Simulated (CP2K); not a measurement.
# SnNH4Cl (SMILES [NH2][SnH2][Cl]) at PBE/DZVP-MOLOPT-SR-GTH (core potential)

Aim: the energy change on altering one bond length of SnNH4Cl at PBE/DZVP-MOLOPT-SR-GTH (core potential), from 2 runs. 

Program for the calculation: CP2K 2026.2.

1 further run of the same task is left out (set aside as unsound or not needed).

### 1 Starting point

SnNH4Cl has 7 atoms, charge 0, and is taken as a singlet. As SMILES, `[NH2][SnH2][Cl]`. The shape is that of a PBE0-D4/def2-TZVP optimisation. This is one conformer, not always the lowest.

Bond lengths: N1–Sn2 2.002 Å, Sn2–Cl3 2.335 Å, N1–H4 1.009 Å, N1–H5 1.009 Å, Sn2–H6 1.700 Å, Sn2–H7 1.700 Å. Angles: N1–Sn2–Cl3 106.6°, N1–Sn2–H6 110.9°, N1–Sn2–H7 110.9°, Cl3–Sn2–H6 105.3°, Cl3–Sn2–H7 105.3°, Sn2–N1–H4 116.4°, Sn2–N1–H5 116.4°, H6–Sn2–H7 117.0°, H4–N1–H5 109.9°.

### 2 The energy at PBE/DZVP-MOLOPT-SR-GTH (core potential)

Contents of job.inp:

```
&GLOBAL
  PROJECT job
  RUN_TYPE ENERGY
  PRINT_LEVEL MEDIUM
&END GLOBAL

&FORCE_EVAL
  METHOD QUICKSTEP
  &DFT
    BASIS_SET_FILE_NAME BASIS_MOLOPT
    POTENTIAL_FILE_NAME GTH_POTENTIALS
    &QS
      METHOD GPW
      EPS_DEFAULT 1.0E-10
    &END QS
    &MGRID
      CUTOFF 400
      REL_CUTOFF 50
      NGRIDS 4
    &END MGRID
    &POISSON
      PERIODIC NONE
      POISSON_SOLVER MULTIPOLE
    &END POISSON
    &SCF
      SCF_GUESS ATOMIC
      EPS_SCF 1.0E-06
      MAX_SCF 150
      ADDED_MOS 5
      &DIAGONALIZATION
        ALGORITHM STANDARD
      &END DIAGONALIZATION
      &MIXING
        METHOD PULAY_MIXING
        ALPHA 0.3
        NBUFFER 8
      &END MIXING
    &END SCF
    &XC
      &XC_FUNCTIONAL PBE
      &END XC_FUNCTIONAL
    &END XC
    &PRINT
      &MOMENTS
        PERIODIC F
        REFERENCE COM
        MAX_MOMENT 1
      &END MOMENTS
      &MO ON
        ENERGIES T
        OCCUPATION_NUMBERS T
        NDIGITS 6
        &EACH
          QS_SCF 0
        &END EACH
        ADD_LAST NUMERIC
      &END MO
      &HIRSHFELD OFF
      &END HIRSHFELD
    &END PRINT
  &END DFT
  &SUBSYS
    &CELL
      ABC 10.8 10.1 10.6
      PERIODIC NONE
    &END CELL
    &COORD
      SCALED T
      N    0.40025463   0.55527228   0.42066038
      Sn   0.54239352   0.56136139   0.54182075
      Cl   0.56869907   0.34602475   0.61747170
      H    0.32333796   0.60533168   0.44600943
      H    0.42029167   0.57361881   0.32935849
      H    0.50632870   0.65397525   0.67064151
      H    0.67666204   0.59852970   0.46589623
    &END COORD
    &KIND N
      BASIS_SET DZVP-MOLOPT-SR-GTH-q5
      POTENTIAL GTH-PBE-q5
    &END KIND
    &KIND Sn
      BASIS_SET DZVP-MOLOPT-SR-GTH-q4
      POTENTIAL GTH-PBE-q4
    &END KIND
    &KIND Cl
      BASIS_SET DZVP-MOLOPT-SR-GTH-q7
      POTENTIAL GTH-PBE-q7
    &END KIND
    &KIND H
      BASIS_SET DZVP-MOLOPT-SR-GTH-q1
      POTENTIAL GTH-PBE-q1
    &END KIND
  &END SUBSYS
&END FORCE_EVAL
```

On the command line:

```console
$ OMP_NUM_THREADS=1 cp2k.psmp -i job.inp > job.out 2>&1
```

The log of the run:

```text
CP2K| version string:                                       CP2K version 2026.2
 CP2K| Input file name                                                   job.inp

 GLOBAL| Basis set file name                                        BASIS_MOLOPT
 GLOBAL| Potential file name                                      GTH_POTENTIALS
 GLOBAL| Coordinate file name                                      __STD_INPUT__
 GLOBAL| Method name                                                        CP2K
 GLOBAL| Project name                                                        job
 GLOBAL| Run type                                                         ENERGY
 GLOBAL| FFT library                                                       FFTW3
 GLOBAL| Diagonalization library                                       ScaLAPACK
 GLOBAL| Global print level                                               MEDIUM
 GLOBAL| Total number of message passing processes                             1
 GLOBAL| Number of threads for this process                                    1
 GLOBAL| CPU model name                     Intel(R) Xeon(R) Processor @ 2.70GHz

 CELL| Volume [angstrom^3]:                                          1156.248000
 CELL| Vector a [angstrom]:      10.800     0.000     0.000   |a| =    10.800000
 CELL| Vector b [angstrom]:       0.000    10.100     0.000   |b| =    10.100000
 CELL| Vector c [angstrom]:       0.000     0.000    10.600   |c| =    10.600000
 CELL| Angle (b,c), alpha [degree]:                                    90.000000
 CELL| Angle (a,c), beta  [degree]:                                    90.000000
 CELL| Angle (a,b), gamma [degree]:                                    90.000000
 CELL| Numerically orthorhombic:                                             YES
 CELL| Periodicity                                                          NONE

 GENERATE|  Preliminary Number of Bonds generated:                             0
 GENERATE|  Achieved consistency in connectivity generation.

 PW_GRID| Information for grid number                                          1
 PW_GRID| Cutoff [a.u.]                                                     27.3
 PW_GRID| spherical cutoff:                                                   NO
 PW_GRID|   Bounds   1              0      49                Points:          50
 PW_GRID|   Bounds   2              0      49                Points:          50
 PW_GRID|   Bounds   3              0      49                Points:          50
 PW_GRID| Volume element (a.u.^3)  0.6242E-01     Volume (a.u.^3)      7802.7484
 PW_GRID| Grid span                                                    HALFSPACE

 DFT| Spin restricted Kohn-Sham (RKS) calculation                            RKS
 DFT| Multiplicity                                                             1
 DFT| Number of spin states                                                    1
 DFT| Charge                                                                   0
 DFT| Self-interaction correction (SIC)                                       NO
 DFT| Cutoffs: density                                              1.000000E-10
 DFT|          gradient                                             1.000000E-10
 DFT|          tau                                                  1.000000E-10
 DFT|          cutoff_smoothing_range                               0.000000E+00
 DFT| XC density smoothing                                                  NONE
 DFT| XC derivatives                                                          PW

 FUNCTIONAL| PBE:

 QS| Method:                                                                 GPW
 QS| Density plane wave grid type                        NON-SPHERICAL FULLSPACE
 QS| Number of grid levels:                                                    4
 QS| Density cutoff [a.u.]:                                                200.0
 QS| Multi grid cutoff [a.u.]: 1) grid level                               200.0
 QS|                           2) grid level                                66.7
 QS|                           3) grid level                                22.2
 QS|                           4) grid level                                 7.4
 QS| Grid level progression factor:                                          3.0
 QS| Relative density cutoff [a.u.]:                                        25.0
 QS| Interaction thresholds: eps_pgf_orb:                                1.0E-05
 QS|                         eps_filter_matrix:                          0.0E+00
 QS|                         eps_core_charge:                            1.0E-12
 QS|                         eps_rho_gspace:                             1.0E-10
 QS|                         eps_rho_rspace:                             1.0E-10
 QS|                         eps_gvg_rspace:                             1.0E-05
 QS|                         eps_ppl:                                    1.0E-02
 QS|                         eps_ppnl:                                   1.0E-07

 ATOMIC KIND INFORMATION

  1. Atomic kind: N                                     Number of atoms:       1

     Orbital Basis Set                                     DZVP-MOLOPT-SR-GTH-q5

       Number of orbital shell sets:                                           1
       Number of orbital shells:                                               5
       Number of primitive Cartesian functions:                                5
[... 150 lines left out ...]
  Step     Update method      Time    Convergence         Total energy    Change
[... 1 line left out ...]
  Decoupling Energy:                                              -0.0000043523
[... 1 line left out ...]
  Decoupling Energy:                                               0.0000000268
[... 1 line left out ...]
  Decoupling Energy:                                               0.0001823435
[... 1 line left out ...]
  Decoupling Energy:                                               0.0002347882
[... 1 line left out ...]
  Decoupling Energy:                                               0.0002875593
[... 1 line left out ...]
  Decoupling Energy:                                               0.0003183082
[... 1 line left out ...]
  Decoupling Energy:                                               0.0003410766
[... 1 line left out ...]
  Decoupling Energy:                                               0.0003550257
[... 1 line left out ...]
  Decoupling Energy:                                               0.0003617042
[... 1 line left out ...]
  Decoupling Energy:                                               0.0003649049
[... 1 line left out ...]
  Decoupling Energy:                                               0.0003654810
[... 1 line left out ...]
  Decoupling Energy:                                               0.0003654568
[... 1 line left out ...]
  Decoupling Energy:                                               0.0003654634
[... 1 line left out ...]
  Decoupling Energy:                                               0.0003654845
[... 1 line left out ...]
  Decoupling Energy:                                               0.0003654712
[... 1 line left out ...]
  Decoupling Energy:                                               0.0003654741
[... 2 lines left out ...]
  *** SCF run converged in    16 steps ***

  Electronic density on regular grids:        -20.0000000000        0.0000000000
  Core density on regular grids:               19.9999999971       -0.0000000029
  Total charge density on r-space grids:       -0.0000000029
  Total charge density g-space grids:          -0.0000000029

  Overlap energy of the core charge distribution:               0.00000143999791
  Self energy of the core charge distribution:                -71.66664060214600
  Core Hamiltonian energy:                                     18.70383799329112
  Hartree energy:                                              30.09608066861490
  Exchange-correlation energy:                                 -7.89785804955094

  Total energy:                                               -30.76457854979303

 MO| EIGENVALUES AND OCCUPATION NUMBERS
 MO|
 MO|  Index      Eigenvalue [a.u.]        Eigenvalue [eV]             Occupation
 MO|      1              -0.766633             -20.861155               2.000000
 MO|      2              -0.718727             -19.557548               2.000000
 MO|      3              -0.476735             -12.972618               2.000000
[... 11 lines of this table left out ...]
 MO|     15               0.115309               3.137717               0.000000
 MO| Sum:                                                              20.000000
 MO| E(Fermi):           -0.225893 a.u.         -6.146857 eV
 MO| Band gap:            0.188278 a.u.          5.123294 eV

 !-----------------------------------------------------------------------------!
                     Mulliken Population Analysis

 #  Atom  Element  Kind  Atomic population                           Net charge
       1     N        1          5.504652                             -0.504652
       2     Sn       2          3.549547                              0.450453
       3     Cl       3          7.326966                             -0.326966
       4     H        4          0.890074                              0.109926
       5     H        4          0.890017                              0.109983
       6     H        4          0.919406                              0.080594
       7     H        4          0.919338                              0.080662
 # Total charge                             20.000000                  0.000000

 !-----------------------------------------------------------------------------!

 ELECTRIC/MAGNETIC MOMENTS
  Reference Point [Bohr]             10.91528276      9.87943856     10.93790004
  Charges
    Electronic=    -20.00000000    Core=    20.00000000    Total=     0.00000000
  Dipoles are based on the traditional operator.
  Dipole moment [Debye]
    X= -0.2609778E+00 Y=  0.3285213E+01 Z= -0.1077488E+01  Total=      3.4672347

 ENERGY| Total FORCE_EVAL ( QS ) energy [hartree]            -30.764578549793026

 MEMORY| Estimated peak process memory [MiB]                                1520

 -------------------------------------------------------------------------------
 ----                             MULTIGRID INFO                            ----
 -------------------------------------------------------------------------------
 count for grid        1:          10960          cutoff [a.u.]          200.00
 count for grid        2:           8946          cutoff [a.u.]           66.67
 count for grid        3:           7012          cutoff [a.u.]           22.22
 count for grid        4:           2905          cutoff [a.u.]            7.41
 total gridlevel count  :          29823

 -------------------------------------------------------------------------------
 -                                                                             -
 -                                T I M I N G                                  -
 -                                                                             -
 -------------------------------------------------------------------------------
 SUBROUTINE                       CALLS  ASD         SELF TIME        TOTAL TIME
                                MAXIMUM       AVERAGE  MAXIMUM  AVERAGE  MAXIMUM
 CP2K                                 1  1.0    0.045    0.045   46.916   46.916
 qs_energies                          1  2.0    0.000    0.000   46.156   46.156
 scf_env_do_scf                       1  3.0    0.000    0.000   45.122   45.122
 scf_env_do_scf_inner_loop           16  4.0    0.002    0.002   45.122   45.122
 qs_ks_update_qs_env                 16  5.0    0.000    0.000   33.880   33.880
 rebuild_ks_matrix                   16  6.0    0.000    0.000   33.878   33.878
 qs_ks_build_kohn_sham_matrix        16  7.0    0.005    0.005   33.878   33.878
 fft_wrap_pw1pw2                    293 10.1    0.009    0.009   25.260   25.260
 qs_vxc_create                       16  8.0    0.001    0.001   24.999   24.999
 xc_vxc_pw_create                    16  9.0    0.372    0.372   24.998   24.998
 fft_wrap_pw1pw2_200                194 11.4    1.904    1.904   24.600   24.600
 xc_pw_derive                        96 11.0    0.003    0.003   15.422   15.422
 xc_rho_set_and_dset_create          16 10.0    0.408    0.408   13.376   13.376
 xc_pw_divergence                    16 10.0    0.002    0.002   10.979   10.979
 fft3d_s                            294 12.0    9.574    9.574    9.601    9.601
 -------------------------------------------------------------------------------

 -------------------------------------------------------------------------------
```

It took 48 s on 1 thread of Intel Xeon at 2.70GHz, shared host; peak memory 1.5 GiB.

(Part 1 of 2 ends here.)
